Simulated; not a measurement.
Predict the output of the script below (unnamed code's Python interface).

The script, `c2h7nssi.py`:
```python
import dft as az


def total_energy(molecule, charge=0, unpaired=0):
    calc = (
        molecule.calculation()
        .basis(gaussian='def2-SVPD')
        .functional('r2scan', dispersion='d3bj')
    )
    if charge:
        calc = calc.charge(charge)
    if unpaired:
        calc = calc.spin('collinear', total=unpaired)
    return calc.run(threads=1, pin='off').report['free_energy_ev']

GEOMETRY = '''
C     1.78660    0.82580    0.12290
C     0.89370   -0.37610    0.00060
S     1.47030   -1.87830   -0.45870
Si   -0.92200   -0.21670    0.43570
N    -1.93590   -0.19430   -0.93390
H     1.27710    1.72100   -0.24720
H     2.04520    0.98030    1.17570
H     2.71190    0.70180   -0.44840
H    -1.42280   -1.33690    1.26290
H    -1.19920    1.04010    1.16570
H    -1.80060   -1.06140   -1.45060
H    -2.90460   -0.20540   -0.62480
'''

mol = az.Crystal.molecule()
for line in GEOMETRY.strip().splitlines():
    symbol, *xyz = line.split()
    mol = mol.atom(symbol, [float(v) for v in xyz])

parent = total_energy(mol, 0, 0)
cation = total_energy(mol, 1, 1)
print(f'E(N)   = {parent:.5f} eV')
print(f'E(N-1) = {cation:.5f} eV  (1 unpaired)')
print(f'vertical ionisation energy {cation - parent:.3f} eV')
anion = total_energy(mol, -1, 1)
print(f'E(N+1) = {anion:.5f} eV  (1 unpaired)')
print(f'vertical electron affinity {parent - anion:.3f} eV' + ('' if anion < parent else ' (unbound in this basis)'))
print(f'fundamental gap IP - EA = {cation + anion - 2 * parent:.3f} eV')
```

```console
$ python c2h7nssi.py
DeckWarning: the engine holds no damping parameters fitted to this dispersion correction and functional, so the run takes those fitted to r2scan beside the three-body term, which d3bj leaves out (hamiltonian.dispersion, under Limitations)
E(N)   = -22379.26424 eV
E(N-1) = -22370.77043 eV  (1 unpaired)
vertical ionisation energy 8.494 eV
E(N+1) = -22380.34265 eV  (1 unpaired)
vertical electron affinity 1.078 eV
fundamental gap IP - EA = 7.415 eV
```
(Warnings from the package without file and line.)

At this unrelaxed geometry removing an electron costs 8.49 eV and adding one releases 1.08 eV.

Notes:
- Total energies depend on the basis set; only differences at equal settings carry meaning.
- The geometry is a force-field or estimated start, not a minimum of this method, and the basis set is short of its limit. All parts are taken at fixed geometry, without zero-point energy. At an unrelaxed start these energies can be a whole eV from those at the minimum, and a small affinity can change sign.
- A dispersion term here runs with damping parameters fitted for another variant or functional.
- Finished in 120 s on 1 thread of Arm Neoverse V1, with other jobs on the host, peak memory 0.62 GiB.
